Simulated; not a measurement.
# CH8AlBSi: energies of removing a hydrogen, by script

Wanted for CH8AlBSi: energies of removing a hydrogen. SMILES: BC[SiH2][AlH2].

Computed with the Python package of the program. Level of theory: B3LYP+D3(BJ)/def2-TZVP.

### Step 1. The structure

Bond lengths: B1–C2 1.552 Å, C2–Si3 1.837 Å, Si3–Al4 2.392 Å, B1–H5 1.228 Å, B1–H6 1.163 Å, C2–H7 1.085 Å, C2–H8 1.137 Å, Si3–H9 1.497 Å, Si3–H10 1.505 Å, Al4–H11 1.604 Å, Al4–H12 1.563 Å. Angles (14 of 18 angles, heavy atoms first): B1–C2–Si3 107.8°, C2–Si3–Al4 111.3°, B1–C2–H7 111.0°, B1–C2–H8 110.9°, Si3–C2–H7 108.2°, Si3–C2–H8 107.7°, C2–B1–H5 118.5°, C2–B1–H6 124.5°, C2–Si3–H9 111.1°, C2–Si3–H10 110.5°, Al4–Si3–H9 110.6°, Al4–Si3–H10 107.1°, Si3–Al4–H11 117.5°, Si3–Al4–H12 119.3°.

The script holds or builds the structure itself.

### Step 2. The code

Contents of ch8albsi_bde.py:

```python
# -*- coding: utf-8 -*-
import dft as az


def total_energy(molecule, charge=0, unpaired=0):
    calc = (
        molecule.calculation()
        .basis(gaussian="def2-TZVP")
        .functional("B3LYP", dispersion="d3bj")
    )
    if charge:
        calc = calc.charge(charge)
    if unpaired:
        calc = calc.spin("collinear", total=unpaired)
    return calc.run().report["free_energy_ev"]

def without(molecule, index):
    rest = az.Crystal.molecule()
    for i, site in enumerate(molecule.cartesian_sites):
        if i != index:
            rest = rest.atom(site.symbol, site.position_ang)
    return rest


def main():
    geometry_ang = [
        ("B", [-1.4822, 1.3724, 0.9658]),
        ("C", [-0.8805, 0.5321, -0.1917]),
        ("Si", [0.6284, -0.3007, 0.445]),
        ("Al", [1.6918, -1.5983, -1.2605]),
        ("H", [-1.6518, 2.5757, 0.7886]),
        ("H", [-1.9144, 0.9255, 1.9484]),
        ("H", [-1.5763, -0.2322, -0.5204]),
        ("H", [-0.5673, 1.199, -1.0572]),
        ("H", [0.3138, -1.1519, 1.636]),
        ("H", [1.632, 0.7158, 0.9189]),
        ("H", [1.7765, -3.1843, -1.0388]),
        ("H", [2.1069, -0.9083, -2.6]),
    ]
    geometry = az.Crystal.molecule()
    for symbol, xyz in geometry_ang:
        geometry = geometry.atom(symbol, xyz)

    whole = total_energy(geometry, 0)
    hydrogen = total_energy(az.Crystal.molecule().atom("H", (0, 0, 0)), 0, 1)
    print(f"E(molecule) = {whole:.5f} eV, E(H) = {hydrogen:.5f} eV")
    for index in [5, 7, 9]:
        radical = total_energy(without(geometry, index), 0, 1)
        print(f"H{index}: homolysis {23.060548 * (radical + hydrogen - whole):.1f} kcal/mol")
        anion = total_energy(without(geometry, index), -1)
        print(f"H{index}: loss of a proton {23.060548 * (anion - whole):.1f} kcal/mol")


if __name__ == "__main__":
    main()
```

### Step 3. Running it

Launch:

```console
$ python ch8albsi_bde.py
```

Standard output:

```text
E(molecule) = -16320.09451 eV, E(H) = -13.66431 eV
H5: homolysis 109.5 kcal/mol
H5: loss of a proton 417.3 kcal/mol
H7: homolysis 109.4 kcal/mol
H7: loss of a proton 396.6 kcal/mol
H9: homolysis 88.4 kcal/mol
H9: loss of a proton 371.8 kcal/mol
```

Wall time 61 s (1 thread of Arm Neoverse V2, shared host); peak memory 0.52 GiB.

### Step 4. What the script built

Run 8 starts from these 11 atoms:

```xyz
11

B    -1.482    1.372    0.966
C    -0.880    0.532   -0.192
Si    0.628   -0.301    0.445
Al    1.692   -1.598   -1.260
H    -1.652    2.576    0.789
H    -1.914    0.925    1.948
H    -1.576   -0.232   -0.520
H    -0.567    1.199   -1.057
H     0.314   -1.152    1.636
H     1.776   -3.184   -1.039
H     2.107   -0.908   -2.600
```

### Step 5. The engine's runs

The 8 runs, in the order started:

| run | system | unpaired or total moment | energy (eV) | <S²> | SCF cycles | CPU time (s) |
| --- | --- | --- | --- | --- | --- | --- |
| 1 | CH8AlBSi | not set | -16320.0945 | 0.00 | 15 | 4.8 |
| 2 | H | 1 | -13.6643 | 0.75 | 8 | 0.05 |
| 3 | CH7AlBSi | 1 | -16301.6828 | 0.75 | 17 | 9.3 |
| 4 | CH7AlBSi, charge -1 | not set | -16301.9997 | 0.00 | 28 | 12 |
| 5 | CH7AlBSi | 1 | -16301.6872 | 0.75 | 19 | 9.9 |
| 6 | CH7AlBSi, charge -1 | not set | -16302.8944 | 0.00 | 37 | 9 |
| 7 | CH7AlBSi | 1 | -16302.5948 | 0.76 | 19 | 10 |
| 8 | CH7AlBSi, charge -1 | not set | -16303.9726 | 0.00 | 18 | 5 |

Totals carry meaning only in balanced differences at one level of theory.

### Step 6. What came out

```
                                              quantity                               value
weakest bond to hydrogen among those tried (homolysis)  H9 (counted from 0), 88.4 kcal/mol
            easiest loss of a proton among those tried                  H9, 371.8 kcal/mol
                                         runs compared                                   8
```

In words: The fragments aren't relaxed and zero-point energy is left out, so these aren't bond dissociation enthalpies. Losing a bare proton in the gas phase costs far more than homolysis, as charges must be parted. All 8 runs converged (8 to 37 cycles). Caveats:
- The geometry is a force-field or estimated start, not a minimum of this method, and the basis set is short of its limit. All parts are taken at fixed geometry, without zero-point energy.
- b3lyp holds the VWN-RPA fit, as in Gaussian; the form of ORCA and Turbomole is b3lyp5.
- Anions want diffuse functions, which this basis lacks.
